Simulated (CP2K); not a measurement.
**C2H4AsN (SMILES N#CC[AsH2]): PM6**

What is the energy change on altering one bond length of C2H4AsN at PM6? 

The results are computed with CP2K 2026.2.

1 further run of the same task is left out (it didn't finish).

## 1. The molecule

The species is C2H4AsN (8 atoms), meant as a singlet with charge 0. As SMILES, `N#CC[AsH2]`. The shape comes from GFN2-xTB, which is rough for such elements, and wasn't checked as a minimum. This is one conformer, not always the lowest.

Bond lengths: N1–C2 1.144 Å, C2–C3 1.429 Å, C3–As4 2.012 Å, C3–H5 1.092 Å, C3–H6 1.094 Å, As4–H7 1.507 Å, As4–H8 1.500 Å. Angles: N1–C2–C3 177.6°, C2–C3–As4 108.6°, C2–C3–H5 109.8°, C2–C3–H6 109.4°, As4–C3–H5 110.7°, As4–C3–H6 108.8°, C3–As4–H7 92.4°, C3–As4–H8 93.9°, H5–C3–H6 109.4°, H7–As4–H8 89.2°.

## 2. Energy and gradient at PM6

run.inp reads:

```
&GLOBAL
  PROJECT run
  RUN_TYPE ENERGY_FORCE
  PRINT_LEVEL MEDIUM
&END GLOBAL

&FORCE_EVAL
  METHOD Quickstep
  &DFT
    CHARGE 0
    MULTIPLICITY 1
    &QS
      METHOD PM6
      EPS_DEFAULT 1.0E-10
      &SE
        &COULOMB
          CUTOFF [angstrom] 50
          RC_RANGE [angstrom] 0
        &END COULOMB
        &EXCHANGE
          CUTOFF [angstrom] 50
          RC_RANGE [angstrom] 0
        &END EXCHANGE
      &END SE
    &END QS
    &POISSON
      PERIODIC NONE
      POISSON_SOLVER ANALYTIC
    &END POISSON
    &SCF
      SCF_GUESS ATOMIC
      EPS_SCF 1.0E-07
      MAX_SCF 150
      ADDED_MOS 4
      &DIAGONALIZATION
        ALGORITHM STANDARD
      &END DIAGONALIZATION
      &MIXING
        METHOD DIRECT_P_MIXING
        ALPHA 0.4
      &END MIXING
    &END SCF
    &PRINT
      &MOMENTS
        PERIODIC F
        REFERENCE COM
        MAX_MOMENT 1
      &END MOMENTS
      &MO ON
        ENERGIES T
        OCCUPATION_NUMBERS T
        NDIGITS 6
        &EACH
          QS_SCF 0
        &END EACH
        ADD_LAST NUMERIC
      &END MO
      &HIRSHFELD OFF
      &END HIRSHFELD
    &END PRINT
  &END DFT
  &SUBSYS
    &CELL
      ABC [angstrom] 10.4 11.5 12.3
      PERIODIC NONE
    &END CELL
    &COORD
      N      0.989160     0.116660     2.397110
      C      0.672300     0.338790     1.320310
      C      0.239990     0.569030    -0.022640
      As    -1.294250    -0.668360    -0.424660
      H      1.068060     0.394650    -0.713600
      H     -0.104990     1.602450    -0.121270
      H     -1.149540    -0.469140    -1.911220
      H     -0.420730    -1.884060    -0.524030
    &END COORD
    &TOPOLOGY
      &CENTER_COORDINATES
      &END CENTER_COORDINATES
    &END TOPOLOGY
  &END SUBSYS
  &PRINT
    &FORCES ON
    &END FORCES
  &END PRINT
&END FORCE_EVAL
```

The run is started by

```bash
$ OMP_NUM_THREADS=1 cp2k.psmp -i run.inp -o run.out
```

Standard output:

```text
CP2K| version string:                                       CP2K version 2026.2
[...]
 GLOBAL| Method name                                                        CP2K
[...]
 GLOBAL| Run type                                                   ENERGY_FORCE
[...]
                             - Atoms:                                          8
[...]
                             - Spherical basis functions:                     25
[...]
 Number of electrons:                                                         22
[...]
     1 P_Mix/Diag. 0.40E+00    0.0     0.94902244       -16.5427840867 -1.65E+01
[...]
    18 DIIS/Diag.  0.46E-07    0.0     0.00000008       -22.1732505441 -6.75E-14
  *** SCF run converged in    18 steps ***
  Core-core repulsion energy [eV]:                           1164.29686820429447
  Core Hamiltonian energy [eV]:                              -955.93662923428644
  Two-electron integral energy [eV]:                        -1623.45014174420135
  Electronic energy [eV]:                                   -1767.66170010638734
  Total energy [eV]:                                         -603.36483190209265
  Atomic reference energy [eV]:                               605.16481427188535
  Heat of formation [kcal/mol]:                                41.50858282389827
[...]
 SE_DIPOLE| Moment [Debye]          1.40050992       0.31891618       4.56051701
 SE_DIPOLE| Derivative [a.u.]       0.00000000       0.00000000       0.00000000
 ENERGY| Total FORCE_EVAL ( QS ) energy [hartree]            -22.173250544062959
 FORCES| Atomic forces [hartree/bohr]
 FORCES|   Atom     x               y               z               |f|
 FORCES|      1  1.34273602E-02 -4.77605413E-03  3.66580329E-02   3.93308540E-02
 FORCES|      2 -7.52918474E-03  2.89688252E-03 -2.27160404E-02   2.41059960E-02
 FORCES|      3 -1.27761933E-02 -9.65028414E-03  5.94030789E-03   1.70776567E-02
 FORCES|      4  6.28991477E-03  3.79679908E-03 -7.08779661E-03   1.02086028E-02
 FORCES|      5  7.15314449E-03  3.21970430E-03 -7.68878824E-03   1.09841448E-02
 FORCES|      6 -3.53579884E-05  1.06154755E-02 -4.93477378E-03   1.17064753E-02
 FORCES|      7 -7.25920371E-03  3.49339654E-03 -5.88637700E-03   9.97743915E-03
 FORCES|      8  7.29520262E-04 -9.59591970E-03  5.71543522E-03   1.11928582E-02
 FORCES| Sum     7.87564458E-16  1.94289029E-16  6.93889390E-16
 FORCES| Total atomic force                                       1.06746826E-15
[...]
```

Run time: 0.42 s. Hardware: 1 thread of Arm Neoverse N1, shared host; peak memory 0.14 GiB.

## 3. The distorted shape

run.inp reads:

```
&GLOBAL
   PROJECT run
   RUN_TYPE ENERGY_FORCE
   PRINT_LEVEL MEDIUM
&END GLOBAL

&FORCE_EVAL
   METHOD QS
   &DFT
      CHARGE 0
      MULTIPLICITY 1
      &QS
         METHOD PM6
         EPS_DEFAULT 1.0E-10
         &SE
            &COULOMB
               CUTOFF [angstrom] 50
               RC_RANGE [angstrom] 0
            &END COULOMB
            &EXCHANGE
               CUTOFF [angstrom] 50
               RC_RANGE [angstrom] 0
            &END EXCHANGE
         &END SE
      &END QS
      &POISSON
         PERIODIC NONE
         POISSON_SOLVER ANALYTIC
      &END POISSON
      # self-consistent field
      &SCF
         SCF_GUESS ATOMIC
         EPS_SCF 1.0E-07
         MAX_SCF 150
         ADDED_MOS 4
         &DIAGONALIZATION
            ALGORITHM STANDARD
         &END DIAGONALIZATION
         &MIXING
            METHOD DIRECT_P_MIXING
            ALPHA 0.4
         &END MIXING
      &END SCF
      # extra output
      &PRINT
         &MOMENTS
            PERIODIC F
            REFERENCE COM
            MAX_MOMENT 1
         &END MOMENTS
         &MO ON
            ENERGIES T
            OCCUPATION_NUMBERS T
            NDIGITS 6
            &EACH
               QS_SCF 0
            &END EACH
            ADD_LAST NUMERIC
         &END MO
         &HIRSHFELD OFF
         &END HIRSHFELD
      &END PRINT
   &END DFT
   # atoms, cell and kinds
   &SUBSYS
      # vacuum box
      &CELL
         ABC [angstrom] 10.7 11.7 12.4
         PERIODIC NONE
      &END CELL
      &COORD
         N      1.296044     0.364167     2.477523
         C      0.979184     0.586297     1.400723
         C      0.546874     0.816537     0.057773
         As    -1.294250    -0.668360    -0.424660
         H      1.374944     0.642157    -0.633187
         H      0.201894     1.849957    -0.040857
         H     -1.149540    -0.469140    -1.911220
         H     -0.420730    -1.884060    -0.524030
      &END COORD
      &TOPOLOGY
         &CENTER_COORDINATES
         &END CENTER_COORDINATES
      &END TOPOLOGY
   &END SUBSYS
   &PRINT
      &FORCES ON
      &END FORCES
   &END PRINT
&END FORCE_EVAL
```

The run is started by

```bash
$ OMP_NUM_THREADS=1 cp2k.psmp -i run.inp -o run.out
```

Standard output:

```text
CP2K| version string:                                       CP2K version 2026.2
[...]
 GLOBAL| Method name                                                        CP2K
[...]
 GLOBAL| Run type                                                   ENERGY_FORCE
[...]
                             - Atoms:                                          8
[...]
                             - Spherical basis functions:                     25
[...]
 Number of electrons:                                                         22
[...]
     1 P_Mix/Diag. 0.40E+00    0.0     0.95274423       -16.6302705510 -1.66E+01
[...]
    17 DIIS/Diag.  0.34E-07    0.0     0.00000005       -22.1412401488 -2.17E-13
  *** SCF run converged in    17 steps ***
  Core-core repulsion energy [eV]:                           1120.43353168087447
  Core Hamiltonian energy [eV]:                              -952.75074176216219
  Two-electron integral energy [eV]:                        -1540.35314933543486
  Electronic energy [eV]:                                   -1722.92731642987974
  Total energy [eV]:                                         -602.49378474900527
  Atomic reference energy [eV]:                               605.16481427188535
  Heat of formation [kcal/mol]:                                61.59540895298542
[...]
 SE_DIPOLE| Moment [Debye]          2.20697504       1.04357924       4.96837380
 SE_DIPOLE| Derivative [a.u.]       0.00000000       0.00000000       0.00000000
 ENERGY| Total FORCE_EVAL ( QS ) energy [hartree]            -22.141240148793152
 FORCES| Atomic forces [hartree/bohr]
 FORCES|   Atom     x               y               z               |f|
 FORCES|      1  1.27244335E-02 -5.40731851E-03  3.66212873E-02   3.91442075E-02
 FORCES|      2 -1.83023002E-02 -1.51103242E-03 -3.53035645E-02   3.97944604E-02
 FORCES|      3 -3.60833173E-02 -3.14891079E-02 -1.53609871E-03   4.79158564E-02
 FORCES|      4  5.36425813E-02  4.24314983E-02  9.35794089E-03   6.90328156E-02
 FORCES|      5 -4.93054141E-03 -2.72226552E-03 -6.41653282E-03   8.53773164E-03
 FORCES|      6 -5.89757440E-03 -1.52181834E-03 -6.30805258E-03   8.76862829E-03
 FORCES|      7 -4.05652361E-03  5.88341101E-03 -3.12879051E-03   7.80123317E-03
 FORCES|      8  2.90324208E-03 -5.66336662E-03  6.71381093E-03   9.25082662E-03
 FORCES| Sum     3.98986399E-16 -4.85722573E-17  1.94289029E-16
 FORCES| Total atomic force                                       4.46427640E-16
[...]
```

Wall time 0.4 s (1 thread of Arm Neoverse N1, shared host); peak memory 0.14 GiB.

## 4. Results

At PM6:

| quantity | value |
| --- | --- |
| first shape: total energy | -22.17325 Eh |
| first shape: dipole moment | 4.78 D |
| first shape: HOMO energy | -10.20 eV |
| first shape: LUMO energy | 1.11 eV |
| first shape: HOMO–LUMO gap | 11.31 eV |
| first shape: heat of formation at this unrelaxed shape | 41.5 kcal/mol |
| first shape: largest force on an atom | 2.022 eV/Å |
| distorted shape: total energy | -22.14124 Eh |
| distorted shape: dipole moment | 5.54 D |
| distorted shape: HOMO energy | -10.09 eV |
| distorted shape: LUMO energy | -0.18 eV |
| distorted shape: HOMO–LUMO gap | 9.91 eV |
| distorted shape: heat of formation at this unrelaxed shape | 61.6 kcal/mol |
| distorted shape: largest force on an atom | 3.550 eV/Å |
| energy change with the C3–As4 bond stretched from 2.012 to 2.414 Å | 0.871 eV |

**Reading.** With the C3–As4 bond stretched from 2.012 to 2.414 Å the energy rises by 0.87 eV (84.0 kJ/mol). The first shape isn't relaxed at this level, so the change isn't measured from a minimum. The largest force (first shape) is 2.02 eV/Å: the shape isn't a stationary point for this species at this level.
